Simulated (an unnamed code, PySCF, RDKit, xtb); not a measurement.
**C5H10OS: ranking a sample of isomers**

Which of a sample of isomers of C5H10OS is the most stable in the gas at 298.15 K, and what are its properties? The sample is small against all isomers, and the most stable one of this formula need not be in it.

Plan: many cheap relaxations first (GFN2-xTB), then density-functional screening, relaxation at r2SCAN-D4/def2-SVP, vibrations (at GFN2-xTB) and a final energy. The numbers are computed, not measured.

## (1) Possible bonding patterns

Isomers were taken from a list of plausible structures; this is a sample, not all of them. That gives 5 candidates.

```
label             SMILES     spin
 c062       CC(C)C(=S)CO  singlet
 c357     CC(C)/C(S)=C/O  singlet
 c604       CC(C)=C(S)CO  singlet
 c648     CC(C)/C(S)=C\O  singlet
 c743  CC(C)[C@@H](S)C=O  singlet
```

Candidates are built by distance geometry, with a force field where one applies, in up to four conformers (letters a to d).

## (2) Cheap relaxation of all starts

All 13 starts are relaxed the same way. One of them, c648b (taken from a list of tautomers, embedded by distance geometry and MMFF94), in full:

Input file start.xyz:

```xyz
17
c648b
C     -1.829091    -2.501074    -0.243216
C     -1.354913    -1.076518    -0.283263
C     -2.466790    -0.093694    -0.374917
C     -0.365170    -0.733955     0.835731
C      0.963164    -0.466558     0.698053
O      1.659536    -0.325055    -0.472628
S     -0.938236    -0.876064     2.504147
H     -2.487505    -2.695151     0.557081
H     -0.997647    -3.230848    -0.192419
H     -2.403863    -2.738831    -1.195513
H     -0.769072    -1.007231    -1.262221
H     -3.147772    -0.187858     0.420941
H     -2.098800     0.921676    -0.394121
H     -3.040039    -0.239393    -1.329305
H     -2.217579    -1.216154     2.268334
H      1.622772    -0.276665     1.540402
H      1.088587    -0.513229    -1.195191
```

Started as:

```console
$ xtb start.xyz --gfn 2 --opt
```

The program printed, shortened:

```text
* xtb version 6.7.1
[...]
          :  # basis functions                  44          :
[...]
          :  # electrons                        42          :
[...]
          :  Hamiltonian                  GFN2-xTB          :
[...]
          :  net charge                          0          :
          :  unpaired electrons                  0          :
[...]
   *** convergence criteria satisfied after 12 iterations ***
[...]
   *** GEOMETRY OPTIMIZATION CONVERGED AFTER 9 ITERATIONS ***
[...]
   *** convergence criteria satisfied after 3 iterations ***
[...]
         ::                     SUMMARY                     ::
         :::::::::::::::::::::::::::::::::::::::::::::::::::::
         :: total energy             -23.091736218909 Eh    ::
         :: gradient norm              0.000322556529 Eh/a0 ::
         :: HOMO-LUMO gap              4.121379235382 eV    ::
         ::.................................................::
         :: SCC energy               -23.365658200653 Eh    ::
         :: -> isotropic ES            0.024577216915 Eh    ::
         :: -> anisotropic ES          0.004531452374 Eh    ::
         :: -> anisotropic XC          0.009065365979 Eh    ::
         :: -> dispersion             -0.012473577350 Eh    ::
         :: repulsion energy           0.273921981744 Eh    ::
         :: add. restraining           0.000000000000 Eh    ::
         :: total charge               0.000000000000 e     ::
         :::::::::::::::::::::::::::::::::::::::::::::::::::::
[...]
        21        2.0000           -0.3550666              -9.6619 (HOMO)
        22                         -0.2036087              -5.5405 (LUMO)
[...]
          | TOTAL ENERGY              -23.091736218909 Eh   |
          | GRADIENT NORM               0.000322556529 Eh/α |
          | HOMO-LUMO GAP               4.121379235382 eV   |
           -------------------------------------------------
[...]
```

## (3) The minima found

13 of the 13 relaxations converged. 13 distinct structures remain:

```
label  start       SMILES after     spin  energy (kcal/mol)
c743b  drawn  CC(C)[C@@H](S)C=O  singlet                0.0
c743d  drawn  CC(C)[C@@H](S)C=O  singlet                0.7
c743a  drawn  CC(C)[C@@H](S)C=O  singlet                1.0
c648b  drawn     CC(C)/C(S)=C\O  singlet                2.7
c743c  drawn  CC(C)[C@@H](S)C=O  singlet                3.2
c648a  drawn     CC(C)/C(S)=C\O  singlet                4.2
c062b  drawn       CC(C)C(=S)CO  singlet                4.7
c604a  drawn       CC(C)=C(S)CO  singlet                4.9
c062c  drawn       CC(C)C(=S)CO  singlet                5.3
c357a  drawn     CC(C)/C(S)=C/O  singlet                5.4
c357b  drawn     CC(C)/C(S)=C/O  singlet                5.7
c062a  drawn       CC(C)C(=S)CO  singlet                6.0
c604b  drawn       CC(C)=C(S)CO  singlet                7.6
```

## (4) Screening with a density functional

A choice of the minima (the low ones first, few conformers of a pattern, up to a cap) and the lowest that fell apart get a single point at r2SCAN-D4/def2-SVP on the tight-binding geometry, and one at HF/STO-3G for comparison. Some singlets are also tried as triplets at the same geometry (label ending in t). Within 40 kcal/mol but not screened, among others: c743a, c743c, c062a. The first, c743b:

Input file input.yaml:

```yaml
crystal:
  periodic: [false, false, false]
  atoms:
    - {symbol: C, position_ang: [-1.078109, -1.263565, -0.723431]}
    - {symbol: C, position_ang: [-1.178645, 0.063441, 0.021518]}
    - {symbol: C, position_ang: [-2.320511, 0.909464, -0.541687]}
    - {symbol: C, position_ang: [-1.415638, -0.153938, 1.513236]}
    - {symbol: C, position_ang: [-1.328122, 1.083479, 2.363021]}
    - {symbol: O, position_ang: [-0.759351, 2.094041, 2.054652]}
    - {symbol: S, position_ang: [-0.115778, -1.174748, 2.327144]}
    - {symbol: H, position_ang: [-0.889761, -1.085538, -1.778809]}
    - {symbol: H, position_ang: [-2.007346, -1.821527, -0.629055]}
    - {symbol: H, position_ang: [-0.269947, -1.874167, -0.327936]}
    - {symbol: H, position_ang: [-0.241623, 0.619531, -0.095026]}
    - {symbol: H, position_ang: [-2.380743, 1.866382, -0.029751]}
    - {symbol: H, position_ang: [-3.271014, 0.391352, -0.429955]}
    - {symbol: H, position_ang: [-2.153761, 1.097580, -1.599070]}
    - {symbol: H, position_ang: [-2.342439, -0.699345, 1.701185]}
    - {symbol: H, position_ang: [0.907432, -0.395191, 1.978963]}
    - {symbol: H, position_ang: [-1.772145, 0.950158, 3.367516]}
basis:
  gaussian:
    orbitals: def2-SVP
output: {orbitals: {seedname: orbitals}}
hamiltonian:
  xc: {name: r2SCAN}
  dispersion: d4
scf:
  lower_state_search: off
```

Started as:

```console
$ dft run input.yaml --threads 2 --pin off --max-ram 5220MiB --events-out events.jsonl --progress --plain --runs-dir runs
```

The program printed, shortened:

```text
Warning: RAYON_NUM_THREADS=2 ignored (pool sized by the plan → 2); use --threads N
Functional definition: r2SCAN
  name "r2SCAN"
[...]
1718 factors; their error is unknown
[...]
mean field -18216.53399113 eV, -669.4452765636 hartree, gradient 4.9e-6 eV, S^2 0.000000; 0 other end points of the search recorded, 0 dependent functions left out
reference -18216.53400173 eV, -669.4452769532 hartree; 32, 32 occupied and 120, 120 virtual orbitals, 1718 factors
Total energy: -18216.65002185 eV, -669.4495406142 hartree
Checks for a lower state left out: stability, starts, cluster_reference, orbital_swaps, neighbouring_geometries, increment
```

It took 6.6 s on 2 threads of Intel Xeon at 2.50GHz (Skylake/Cascade Lake), shared host; peak memory 0.21 GiB.

Relative energies in kcal/mol, each column from its lowest structure that stays in one piece:

```
 label             SMILES     spin  GFN2-xTB  HF/STO-3G  r2SCAN-D4/def2-SVP
 c743b  CC(C)[C@@H](S)C=O  singlet       0.0        0.1                 0.0
 c743d  CC(C)[C@@H](S)C=O  singlet       0.7        0.0                 1.1
 c357a     CC(C)/C(S)=C/O  singlet       5.4       11.3                 9.9
 c357b     CC(C)/C(S)=C/O  singlet       5.7       11.7                10.6
 c062b       CC(C)C(=S)CO  singlet       4.7       17.2                10.6
 c062c       CC(C)C(=S)CO  singlet       5.3       17.8                11.2
 c604a       CC(C)=C(S)CO  singlet       4.9       13.2                11.6
 c648b     CC(C)/C(S)=C\O  singlet       2.7       12.5                11.9
 c648a     CC(C)/C(S)=C\O  singlet       4.2       12.4                13.6
 c604b       CC(C)=C(S)CO  singlet       7.6       16.8                15.6
c743bt  CC(C)[C@@H](S)C=O  triplet         –          –                82.0
c357at     CC(C)/C(S)=C/O  triplet         –          –                97.2
```

## (5) Refinement at r2SCAN-D4/def2-SVP

5 candidates are relaxed at r2SCAN-D4/def2-SVP (chosen among the lowest in one piece, one conformer a pattern). The first, c743b:

Input file input.yaml:

```yaml
crystal:
  periodic: [false, false, false]
  atoms:
    - symbol: C
      position_ang: [-1.078109, -1.263565, -0.723431]
    - symbol: C
      position_ang: [-1.178645, 0.063441, 0.021518]
    - symbol: C
      position_ang: [-2.320511, 0.909464, -0.541687]
    - symbol: C
      position_ang: [-1.415638, -0.153938, 1.513236]
    - symbol: C
      position_ang: [-1.328122, 1.083479, 2.363021]
    - symbol: O
      position_ang: [-0.759351, 2.094041, 2.054652]
    - symbol: S
      position_ang: [-0.115778, -1.174748, 2.327144]
    - symbol: H
      position_ang: [-0.889761, -1.085538, -1.778809]
    - symbol: H
      position_ang: [-2.007346, -1.821527, -0.629055]
    - symbol: H
      position_ang: [-0.269947, -1.874167, -0.327936]
    - symbol: H
      position_ang: [-0.241623, 0.619531, -0.095026]
    - symbol: H
      position_ang: [-2.380743, 1.866382, -0.029751]
    - symbol: H
      position_ang: [-3.271014, 0.391352, -0.429955]
    - symbol: H
      position_ang: [-2.153761, 1.097580, -1.599070]
    - symbol: H
      position_ang: [-2.342439, -0.699345, 1.701185]
    - symbol: H
      position_ang: [0.907432, -0.395191, 1.978963]
    - symbol: H
      position_ang: [-1.772145, 0.950158, 3.367516]
basis:
  gaussian:
    orbitals: def2-SVP
hamiltonian:
  xc: r2scan
  dispersion: d4
scf:
  lower_state_search: "off"
relax:
  f_tol: 0.006
```

Started as:

```console
$ dft run input.yaml --threads 2 --pin off --max-ram 5220MiB --events-out events.jsonl --progress --plain --runs-dir runs
```

The program printed, shortened:

```text
Warning: RAYON_NUM_THREADS=2 ignored (pool sized by the plan → 2); use --threads N
[...]
[... 2 set-up lines as earlier in the session ...]
[...]
1718 factors; their error is unknown
[...]
mean field -18216.53398961 eV, -669.4452765078 hartree, gradient 2.5e-6 eV, S^2 0.000000; 0 other end points of the search recorded, 0 dependent functions left out
[...]
reference -18216.53400021 eV, -669.4452768974 hartree; 32, 32 occupied and 120, 120 virtual orbitals, 1718 factors
[...]
Atom 13 at    -2.174697     1.091083    -1.611179 Å, force     0.000931     0.000172     0.000521 eV/Å
Atom 14 at    -2.334131    -0.689906     1.723912 Å, force     0.001062    -0.000532     0.000631 eV/Å
Atom 15 at     0.918927    -0.431308     2.079738 Å, force    -0.001126    -0.002163     0.000297 eV/Å
Atom 16 at    -1.748960     0.983687     3.395550 Å, force     0.001789     0.001462    -0.001947 eV/Å
Dipole moment:    -0.158573    -0.259914    -0.140557 e Å
Checks for a lower state left out: stability, starts, cluster_reference, orbital_swaps, neighbouring_geometries, increment
```

It took 70 s on 2 threads of Intel Xeon at 2.50GHz (Skylake/Cascade Lake), shared host; peak memory 0.23 GiB.

Energy change by step (eV): 0.0000, -0.0610, -0.0566, -0.0704, -0.0727, -0.0732, -0.0735, -0.0735, -0.0735.

After the run. Bond lengths: C1–C2 1.527 Å, C2–C3 1.533 Å, C2–C4 1.531 Å, C4–C5 1.518 Å, C5–O6 1.208 Å, C4–S7 1.849 Å, C1–H8 1.101 Å, C1–H9 1.104 Å, C1–H10 1.099 Å, C2–H11 1.106 Å, C3–H12 1.099 Å, C3–H13 1.104 Å, C3–H14 1.101 Å, C4–H15 1.107 Å, S7–H16 1.355 Å, C5–H17 1.122 Å. Some angles: C1–C2–C3 110.7°, C1–C2–C4 112.5°, C3–C2–C4 109.5°, C2–C4–C5 114.9°, C2–C4–S7 115.9°, C5–C4–S7 102.0°, C4–C5–O6 123.9°, C1–C2–H11 109.3°, C3–C2–H11 108.0°, C4–C2–H11 106.6°.

## (6) Ranking at r2SCAN-D4/def2-SVP

```
label     spin  r2SCAN-D4/def2-SVP (kcal/mol)  r2SCAN-D4/def2-SVP, relaxed (kcal/mol)     time
c743b  singlet                            0.0                                     0.0     70 s
c648b  singlet                           11.9                                     8.4  2.6 min
c357a  singlet                            9.9                                    10.5     43 s
c604a  singlet                           11.6                                    10.6    3 min
c062b  singlet                           10.6                                    10.8  2.1 min
```

c743b: Bond lengths: C1–C2 1.527 Å, C2–C3 1.533 Å, C2–C4 1.531 Å, C4–C5 1.518 Å, C5–O6 1.208 Å, C4–S7 1.849 Å, C1–H8 1.101 Å, C1–H9 1.104 Å, C1–H10 1.099 Å, C2–H11 1.106 Å, C3–H12 1.099 Å, C3–H13 1.104 Å, C3–H14 1.101 Å, C4–H15 1.107 Å, S7–H16 1.355 Å, C5–H17 1.122 Å. Some angles: C1–C2–C3 110.7°, C1–C2–C4 112.5°, C3–C2–C4 109.5°, C2–C4–C5 114.9°, C2–C4–S7 115.9°, C5–C4–S7 102.0°, C4–C5–O6 123.9°, C1–C2–H11 109.3°, C3–C2–H11 108.0°, C4–C2–H11 106.6°.

c648b: Bond lengths: C1–C2 1.532 Å, C2–C3 1.534 Å, C2–C4 1.516 Å, C4–C5 1.353 Å, C5–O6 1.349 Å, C4–S7 1.782 Å, C1–H8 1.102 Å, C1–H9 1.102 Å, C1–H10 1.101 Å, C2–H11 1.111 Å, C3–H12 1.102 Å, C3–H13 1.101 Å, C3–H14 1.102 Å, S7–H15 1.357 Å, C5–H16 1.094 Å, O6–H17 0.969 Å. Some angles: C1–C2–C3 111.2°, C1–C2–C4 112.2°, C3–C2–C4 111.5°, C2–C4–C5 123.9°, C2–C4–S7 119.0°, C5–C4–S7 116.6°, C4–C5–O6 126.9°, C1–C2–H11 106.3°, C3–C2–H11 107.8°, C4–C2–H11 107.5°.

c357a: Bond lengths: C1–C2 1.534 Å, C2–C3 1.534 Å, C2–C4 1.512 Å, C4–C5 1.347 Å, C5–O6 1.362 Å, C4–S7 1.781 Å, C1–H8 1.103 Å, C1–H9 1.101 Å, C1–H10 1.102 Å, C2–H11 1.106 Å, C3–H12 1.101 Å, C3–H13 1.102 Å, C3–H14 1.102 Å, S7–H15 1.349 Å, C5–H16 1.097 Å, O6–H17 0.963 Å. Some angles: C1–C2–C3 111.4°, C1–C2–C4 112.6°, C3–C2–C4 112.6°, C2–C4–C5 121.7°, C2–C4–S7 121.0°, C5–C4–S7 117.4°, C4–C5–O6 121.7°, C1–C2–H11 107.4°, C3–C2–H11 107.4°, C4–C2–H11 105.2°.

c604a: Bond lengths: C1–C2 1.504 Å, C2–C3 1.503 Å, C2–C4 1.357 Å, C4–C5 1.510 Å, C5–O6 1.420 Å, C4–S7 1.785 Å, C1–H8 1.104 Å, C1–H9 1.097 Å, C1–H10 1.105 Å, C3–H11 1.106 Å, C3–H12 1.103 Å, C3–H13 1.101 Å, S7–H14 1.355 Å, C5–H15 1.104 Å, C5–H16 1.104 Å, O6–H17 0.968 Å. Some angles: C1–C2–C3 114.1°, C1–C2–C4 124.1°, C3–C2–C4 121.7°, C2–C4–C5 125.9°, C2–C4–S7 120.6°, C5–C4–S7 113.4°, C4–C5–O6 112.9°, C2–C1–H8 110.4°, C2–C1–H9 114.5°, C2–C1–H10 110.1°.

## (7) Are they minima? Harmonic frequencies

The lowest few go on as finalists. In this search the thermal terms come from GFN2-xTB at its own nearest minimum. The first, c743b:

Input file start.xyz:

```xyz
17
c743b
C     -1.070099    -1.262093    -0.748020
C     -1.178346     0.052963     0.020004
C     -2.319643     0.912979    -0.534237
C     -1.383319    -0.161272     1.521535
C     -1.328729     1.101611     2.361581
O     -0.814103     2.131787     1.996468
S     -0.134400    -1.235066     2.361399
H     -0.928162    -1.067032    -1.822424
H     -1.992698    -1.857865    -0.636514
H     -0.229635    -1.876328    -0.394195
H     -0.236054     0.621428    -0.092704
H     -2.373491     1.891522    -0.036583
H     -3.289960     0.401219    -0.411817
H     -2.174697     1.091083    -1.611179
H     -2.334131    -0.689906     1.723912
H      0.918927    -0.431308     2.079738
H     -1.748960     0.983687     3.395550
```

Started as:

```console
$ xtb start.xyz --gfn 2 --ohess tight
```

The program printed, shortened:

```text
[...]
         ::                     SUMMARY                     ::
         :::::::::::::::::::::::::::::::::::::::::::::::::::::
         :: total energy             -23.096098048349 Eh    ::
         :: gradient norm              0.000180927335 Eh/a0 ::
         :: HOMO-LUMO gap              3.017625933531 eV    ::
         ::.................................................::
         :: SCC energy               -23.359092391280 Eh    ::
         :: -> isotropic ES            0.026190674955 Eh    ::
         :: -> anisotropic ES          0.003406562832 Eh    ::
         :: -> anisotropic XC          0.011075172933 Eh    ::
         :: -> dispersion             -0.012445896831 Eh    ::
         :: repulsion energy           0.262994342931 Eh    ::
         :: add. restraining           0.000000000000 Eh    ::
         :: total charge               0.000000000000 e     ::
         :::::::::::::::::::::::::::::::::::::::::::::::::::::
[...]
          | TOTAL ENERGY              -23.096098048350 Eh   |
          | TOTAL ENTHALPY            -22.948336689995 Eh   |
          | TOTAL FREE ENERGY         -22.992483146958 Eh   |
          | GRADIENT NORM               0.000180942379 Eh/α |
[...]
```

## (8) Zero-point energy and free-energy terms

As xtb prints them, at 298.15 K, with its own treatment of low modes:

```
label             SMILES     spin  lowest mode (cm⁻¹)  zero-point (kcal/mol)  G − E (kcal/mol)
c743b  CC(C)[C@@H](S)C=O  singlet                  64                   86.3              65.0
c648b     CC(C)/C(S)=C\O  singlet                  22                   86.2              64.9
c357a     CC(C)/C(S)=C/O  singlet                  53                   85.9              64.3
c604a       CC(C)=C(S)CO  singlet                 33i                   85.8              64.7
c062b       CC(C)C(=S)CO  singlet                  24                   88.2              66.8
```

c604a keeps an imaginary mode, a small one that points to a nearly free motion; the harmonic terms are rough for it.

## (9) The final energy

Single points at CCSD(T)/def2-SVP + MP2/def2-TZVPP - MP2/def2-SVP on the refined geometries decide the order.

c743b, CCSD(T)/def2-SVP:

Input file input.yaml:

```yaml
basis:
  gaussian: {orbitals: def2-SVP}
crystal:
  periodic: [false, false, false]
  atoms:
    - {symbol: C, position_ang: [-1.070099, -1.262093, -0.748020]}
    - {symbol: C, position_ang: [-1.178346, 0.052963, 0.020004]}
    - {symbol: C, position_ang: [-2.319643, 0.912979, -0.534237]}
    - {symbol: C, position_ang: [-1.383319, -0.161272, 1.521535]}
    - {symbol: C, position_ang: [-1.328729, 1.101611, 2.361581]}
    - {symbol: O, position_ang: [-0.814103, 2.131787, 1.996468]}
    - {symbol: S, position_ang: [-0.134400, -1.235066, 2.361399]}
    - {symbol: H, position_ang: [-0.928162, -1.067032, -1.822424]}
    - {symbol: H, position_ang: [-1.992698, -1.857865, -0.636514]}
    - {symbol: H, position_ang: [-0.229635, -1.876328, -0.394195]}
    - {symbol: H, position_ang: [-0.236054, 0.621428, -0.092704]}
    - {symbol: H, position_ang: [-2.373491, 1.891522, -0.036583]}
    - {symbol: H, position_ang: [-3.289960, 0.401219, -0.411817]}
    - {symbol: H, position_ang: [-2.174697, 1.091083, -1.611179]}
    - {symbol: H, position_ang: [-2.334131, -0.689906, 1.723912]}
    - {symbol: H, position_ang: [0.918927, -0.431308, 2.079738]}
    - {symbol: H, position_ang: [-1.748960, 0.983687, 3.395550]}
correlation: {method: ccsd_t, frozen_orbitals: {H: 0, C: 1, O: 1, S: 5}}
```

Started as:

```console
$ dft run input.yaml --threads 2 --pin off --max-ram 5220MiB --events-out events.jsonl --progress --plain --runs-dir runs
```

The program printed, shortened:

```text
Warning: RAYON_NUM_THREADS=2 ignored (pool sized by the plan → 2); use --threads N
Functional definition: HF
  name "HF"
[...]
1540 factors; integrals over basis functions are off by at most 1.3e-3 eV
[...]
mean field -18155.95229854 eV, -667.2189404249 hartree, gradient 2.7e-6 eV, S^2 0.000000; 0 other end points of the search recorded, 0 dependent functions left out
11 core orbitals not correlated: weight in the atoms' cores, before any rotation towards them, 1.000 or more for the frozen orbitals, at most 0.000 for the correlated occupied ones
reference -18155.95229854 eV, -667.2189404249 hartree; 21, 21 occupied and 120, 120 virtual orbitals, 1540 factors
second order -27.82865460 eV of doubles, -0.00000000 eV of singles
cycle   1  -28.85880914 eV  change    -1.0e0 eV  update   1.3e-1
[...]
cycle   9  -29.82497030 eV  change   -1.1e-5 eV  update   3.2e-5
perturbative correction -0.98705786 eV, -0.0362737073 hartree
Total energy: -18186.76432670 eV, -668.3512615746 hartree
```

Wall time 1.7 min (2 threads of Intel Xeon at 2.50GHz (Skylake/Cascade Lake), shared host); peak memory 1.5 GiB.

## (10) c743b at MP2/def2-TZVPP

Edit input.yaml of step 9 so:

```diff
@@ -1,3 +1 @@
-basis:
-  gaussian: {orbitals: def2-SVP}
 crystal:
@@ -22,2 +20,7 @@
     - {symbol: H, position_ang: [-1.748960, 0.983687, 3.395550]}
-correlation: {method: ccsd_t, frozen_orbitals: {H: 0, C: 1, O: 1, S: 5}}
+basis:
+  gaussian:
+    orbitals: def2-TZVPP
+correlation:
+  method: mp2
+  frozen_orbitals: {H: 0, C: 1, O: 1, S: 5}
```

Started as:

```console
$ dft run input.yaml --threads 2 --pin off --max-ram 5220MiB --events-out events.jsonl --progress --plain --runs-dir runs
```

The program printed, shortened:

```text
Warning: RAYON_NUM_THREADS=2 ignored (pool sized by the plan → 2); use --threads N
[... 2 set-up lines as earlier in the session ...]
[...]
2163 factors; integrals over basis functions are off by at most 1.1e-3 eV
[...]
mean field -18167.95851323 eV, -667.6601606766 hartree, gradient 5.0e-6 eV, S^2 0.000000; 0 other end points of the search recorded, 0 dependent functions left out
11 core orbitals not correlated: weight in the atoms' cores, before any rotation towards them, 1.000 or more for the frozen orbitals, at most 0.000 for the correlated occupied ones
reference -18167.95851323 eV, -667.6601606766 hartree; 21, 21 occupied and 336, 336 virtual orbitals, 2163 factors
second order -34.51356025 eV of doubles, -0.00000000 eV of singles
Total energy: -18202.47207348 eV, -668.9285106217 hartree
```

It took 40 s on 2 threads of Intel Xeon at 2.50GHz (Skylake/Cascade Lake), shared host; peak memory 1.5 GiB.

[end of part 1 of 2]
